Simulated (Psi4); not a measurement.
**C2H6In (SMILES C[In]C), step by step**

Aim: a series of 8 runs (UHF/def2-SVP) of C2H6In. 

The results are computed with Psi4 1.11.

**1. The molecule**

C2H6In: 9 atoms, total charge 0, spin state doublet. As SMILES, `C[In]C`. Geometry: relaxed at PBE0-D4/def2-TZVP.

Bond lengths: C1–In2 2.198 Å, In2–C3 2.198 Å, C1–H4 1.093 Å, C1–H5 1.089 Å, C1–H6 1.093 Å, C3–H7 1.093 Å, C3–H8 1.089 Å, C3–H9 1.093 Å. Some angles: C1–In2–C3 117.7°, In2–C1–H4 108.5°, In2–C1–H5 112.1°, In2–C1–H6 108.5°, In2–C3–H7 108.5°, In2–C3–H8 112.1°, In2–C3–H9 108.5°, H4–C1–H5 109.5°, H4–C1–H6 108.7°, H5–C1–H6 109.5°.

**2. A single-point energy at UHF/def2-SVP (density fitting, core potential) (run 1)**

The input, c2h6in.in:

```
memory 1.6 GB

molecule geom {
  0 2
  C
  In 1 R2
  C 2 R3 1 A3
  H 1 R4 2 A4 3 D4
  H 1 R5 4 A5 2 D5
  H 1 R6 5 A6 4 D6
  H 3 R7 2 A7 1 D7
  H 3 R8 7 A8 2 D8
  H 3 R9 8 A9 7 D9

  R2 = 2.197972
  R3 = 2.197976
  A3 = 117.71853
  R4 = 1.093171
  A4 = 108.50751
  D4 = -58.82312
  R5 = 1.088747
  A5 = 109.50796
  D5 = 122.6293
  R6 = 1.093161
  A6 = 109.4993
  D6 = -119.05416
  R7 = 1.093176
  A7 = 108.50185
  D7 = 59.09139
  R8 = 1.088746
  A8 = 109.50226
  D8 = -122.62203
  R9 = 1.093157
  A9 = 109.50511
  D9 = 119.05465
  symmetry c1
}

set basis def2-SVP
set reference uhf

e_tot, wfn = energy('hf', return_wfn=True)
print_variables()
```

Command:

```bash
$ psi4 c2h6in.in c2h6in.out -n 1
```

c2h6in.out:

```text
[...]
    !!!  WARNING: ECP capability is in beta. Please check occupations closely.  !!!
[...]
  Running in c1 symmetry.
[...]
  Nuclear repulsion =  114.733229102034713
[...]
  Multiplicity = 2
[...]
  Nalpha       = 20
  Nbeta        = 19
[...]
    Number of basis functions: 84
[...]
   @DF-UHF iter   1:  -268.13115513227410   -1.62235e+00   6.77819e-03 DIIS/ADIIS
[...]
   @DF-UHF iter  10:  -268.33794946692751   -7.23923e-08   6.51523e-07 DIIS
[...]
   @S^2 Observed:                7.600070777E-01
[...]
  @DF-UHF Final Energy:  -268.33794946692751
   => Energetics <=
    Nuclear Repulsion Energy =            114.7332291020347128
    One-Electron Energy =                -669.0549163940256676
    Two-Electron Energy =                 285.9837378250634856
    Total Energy =                       -268.3379494669275118
  UHF NO Occupations:
  HONO-2 :   18  A 1.9982924
  HONO-1 :   19  A 1.9971744
[...]
 Multipole Moments:
 ------------------------------------------------------------------------------------
     Multipole            Electronic (a.u.)      Nuclear  (a.u.)        Total (a.u.)
 ------------------------------------------------------------------------------------
 L = 1.  Multiply by 2.5417464519 to convert [e a0] to [Debye]
 Dipole X            :         -0.0001898            0.0001726           -0.0000171
 Dipole Y            :         19.6872443          -19.6968053           -0.0095610
 Dipole Z            :         11.8952139          -11.9009524           -0.0057385
 Magnitude           :                                                    0.0111509
[...]
```

Wall time 1.6 s (1 thread of AMD EPYC 9R45 (Zen 5), shared host); peak memory 0.22 GiB.

**3. The distorted shape: a single-point energy at UHF/def2-SVP (density fitting, core potential) (run 2)**

The input, c2h6in.xyz:

```xyz
9
C2H6In
C      0.429482     1.551054    -0.011128
In     0.277560     0.050300    -1.113490
C     -0.450470    -1.814830    -0.206650
H     -0.553838     1.771294     0.412662
H      0.795112     2.421684    -0.553058
H      1.117052     1.313994     0.804992
H     -1.445190    -1.633350     0.208840
H     -0.500920    -2.628420    -0.928380
H      0.223960    -2.091000     0.608130
```

The input, calc.py:

```python
import psi4

psi4.set_memory('1600 MB')
psi4.set_num_threads(1)
psi4.core.set_output_file('c2h6in.out', False)

with open('c2h6in.xyz') as f:
    atoms = ''.join(f.readlines()[2:])
mol = psi4.geometry('0 2\n' + atoms + 'symmetry c1')

psi4.set_options(dict(basis='def2-SVP', reference='uhf'))

psi4.set_options({'reference': 'uhf', 'stability_analysis': 'follow', 'max_attempts': 5})
psi4.energy('scf')
psi4.set_options({'stability_analysis': 'none', 'guess': 'read', 'guess_mix': False})

E = psi4.energy('hf', molecule=mol)
print(f'hf energy: {E:.10f} Eh')
```

Command:

```bash
$ python calc.py
```

c2h6in.out:

```text
[...]
    !!!  WARNING: ECP capability is in beta. Please check occupations closely.  !!!
[...]
  Running in c1 symmetry.
[...]
  Nuclear repulsion =  122.362143016420291
[...]
  Multiplicity = 2
[...]
  Nalpha       = 20
  Nbeta        = 19
[...]
    Number of basis functions: 84
[...]
   @DF-UHF iter   1:  -268.09742928599297   -1.24182e+00   6.79275e-03 ADIIS/DIIS
[...]
    !!!  WARNING: ECP capability is in beta. Please check occupations closely.  !!!
[...]
    !!!  WARNING: ECP capability is in beta. Please check occupations closely.  !!!
[...]
   @DF-UHF iter   1:  -268.29577751503587   -8.25764e-10   1.66987e-07 DIIS
[...]
   @S^2 Observed:                7.551661089E-01
[...]
  @DF-UHF Final Energy:  -268.29577751503587
   => Energetics <=
    Nuclear Repulsion Energy =            122.3621430164202906
    One-Electron Energy =                -684.1460451038647079
    Two-Electron Energy =                 293.4881245724085375
    Total Energy =                       -268.2957775150358657
  UHF NO Occupations:
  HONO-2 :   18  A 1.9994881
  HONO-1 :   19  A 1.9983533
[...]
 Multipole Moments:
 ------------------------------------------------------------------------------------
     Multipole            Electronic (a.u.)      Nuclear  (a.u.)        Total (a.u.)
 ------------------------------------------------------------------------------------
 L = 1.  Multiply by 2.5417464519 to convert [e a0] to [Debye]
 Dipole X            :          5.8613532           -5.8119002            0.0494530
 Dipole Y            :          3.8553791           -3.4888407            0.3665384
 Dipole Z            :        -20.2687314           20.4858490            0.2171177
 Magnitude           :                                                    0.4288777
[...]
```

Standard output:

```text
hf energy: -268.2957775150 Eh
```

It took 2.7 s on 1 thread of AMD EPYC 9R45 (Zen 5), shared host; peak memory 0.24 GiB.

Runs 3 to 7 aren't shown in full; the table further down has their settings and results.

**4. The distorted shape: the energy at UHF/def2-SVP (density fitting, core potential) (run 8)**

The input, job.inp:

```
memory 1600 MB

molecule {
  0 2
  C      0.813749     5.346998     2.777141
  In     0.277560     0.050300    -1.113490
  C     -0.450470    -1.814830    -0.206650
  H     -0.169571     5.567238     3.200931
  H      1.179379     6.217628     2.235211
  H      1.501319     5.109938     3.593261
  H     -1.445190    -1.633350     0.208840
  H     -0.500920    -2.628420    -0.928380
  H      0.223960    -2.091000     0.608130
  symmetry c1
}

set {
  basis def2-SVP
  reference uhf
}

set reference uhf
set stability_analysis follow
set max_attempts 5
energy('scf')
set stability_analysis none
set guess read
set guess_mix false

result = energy('hf')
```

Command:

```bash
$ psi4 job.inp job.out -n 1
```

job.out:

```text
[...]
    !!!  WARNING: ECP capability is in beta. Please check occupations closely.  !!!
[...]
  Running in c1 symmetry.
[...]
  Nuclear repulsion =   81.790553675650031
[...]
  Multiplicity = 2
[...]
  Nalpha       = 20
  Nbeta        = 19
[...]
    Number of basis functions: 84
[...]
   @DF-UHF iter   1:  -267.81219244352695   -1.62272e+00   7.33842e-03 ADIIS/DIIS
[...]
    !!!  WARNING: ECP capability is in beta. Please check occupations closely.  !!!
[...]
    !!!  WARNING: ECP capability is in beta. Please check occupations closely.  !!!
[...]
   @DF-UHF iter   1:  -268.30341271416694   -1.94973e-10   7.42275e-08 DIIS
[...]
   @S^2 Observed:                7.574845133E-01
[...]
  @DF-UHF Final Energy:  -268.30341271416694
   => Energetics <=
    Nuclear Repulsion Energy =             81.7905536756500311
    One-Electron Energy =                -603.2397954293062412
    Two-Electron Energy =                 253.1458290394892856
    Total Energy =                       -268.3034127141669387
  UHF NO Occupations:
  HONO-2 :   18  A 1.9989048
  HONO-1 :   19  A 1.9984118
[...]
 Multipole Moments:
 ------------------------------------------------------------------------------------
     Multipole            Electronic (a.u.)      Nuclear  (a.u.)        Total (a.u.)
 ------------------------------------------------------------------------------------
 L = 1.  Multiply by 2.5417464519 to convert [e a0] to [Debye]
 Dipole X            :          2.1677219           -2.2117236           -0.0440017
 Dipole Y            :        -32.0438006           32.0751522            0.0313517
 Dipole Z            :        -46.3863719           46.6089897            0.2226178
 Magnitude           :                                                    0.2290803
[...]
```

It took 2.7 s on 1 thread of AMD EPYC 9R45 (Zen 5), shared host; peak memory 0.23 GiB.

**5. All runs side by side**

```
run                start        partner  energy (Eh)  dipole moment (D)  HOMO energy (eV)  LUMO energy (eV)  wall time
  1                    –           base  -268.337949               0.03             -7.14              1.00      1.6 s
  2  stable UHF solution  C1–In2 1.87 Å  -268.295778               1.09             -6.83              1.18      2.7 s
  3  stable UHF solution  C1–In2 2.53 Å  -268.326747               0.62             -7.37              0.91      3.3 s
  4  stable UHF solution  C1–In2 2.86 Å  -268.311635               0.20             -7.32              0.94      2.7 s
  5  stable UHF solution  C1–In2 3.30 Å  -268.304514               0.63             -7.15              1.00      2.5 s
  6  stable UHF solution  C1–In2 3.96 Å  -268.303203               0.73             -7.10              1.01      2.5 s
  7  stable UHF solution  C1–In2 4.84 Å  -268.303448               0.65             -7.12              1.02      2.6 s
  8  stable UHF solution  C1–In2 6.59 Å  -268.303413               0.58             -7.17              1.03      2.7 s
```

**6. Outcome**

```
                                                          quantity          value
                              distorted shape, run 8: total energy  -268.30341 Eh
                             distorted shape, run 8: dipole moment         0.58 D
        distorted shape, run 8: HOMO energy (highest over α and β)       -7.17 eV
         distorted shape, run 8: LUMO energy (lowest over α and β)        1.03 eV
                                      distorted shape, run 8: ⟨S²⟩          0.757
energy change with the C1–In2 bond stretched from 2.198 to 3.956 Å       0.945 eV
energy change with the C1–In2 bond stretched from 2.198 to 2.528 Å       0.305 eV
energy change with the C1–In2 bond stretched from 2.198 to 6.594 Å       0.940 eV
energy change with the C1–In2 bond stretched from 2.198 to 2.857 Å       0.716 eV
energy change with the C1–In2 bond stretched from 2.198 to 4.836 Å       0.939 eV
energy change with the C1–In2 bond shortened from 2.198 to 1.868 Å       1.148 eV
energy change with the C1–In2 bond stretched from 2.198 to 3.297 Å       0.910 eV
```

**Reading.** With the C1–In2 bond stretched from 2.198 to 3.956 Å the energy rises by 0.95 eV (91.2 kJ/mol). The first shape isn't relaxed at this level, so the change isn't measured from a minimum. With the C1–In2 bond stretched from 2.198 to 2.528 Å the energy rises by 0.30 eV (7.0 kcal/mol). With the C1–In2 bond stretched from 2.198 to 6.594 Å the energy rises by 0.94 eV (90.7 kJ/mol). With the C1–In2 bond stretched from 2.198 to 2.857 Å the energy rises by 0.72 eV (16.5 kcal/mol). With the C1–In2 bond stretched from 2.198 to 4.836 Å the energy rises by 0.94 eV (21.7 kcal/mol). With the C1–In2 bond shortened from 2.198 to 1.868 Å the energy rises by 1.15 eV (26 kcal/mol). The lowest energy is that of run 1; the highest lies 1.148 eV above it. Spin contamination of the reference: run 4 ⟨S²⟩ = 0.92, run 5 ⟨S²⟩ = 0.91. All runs together took 21 s, the longest 3.3 s.
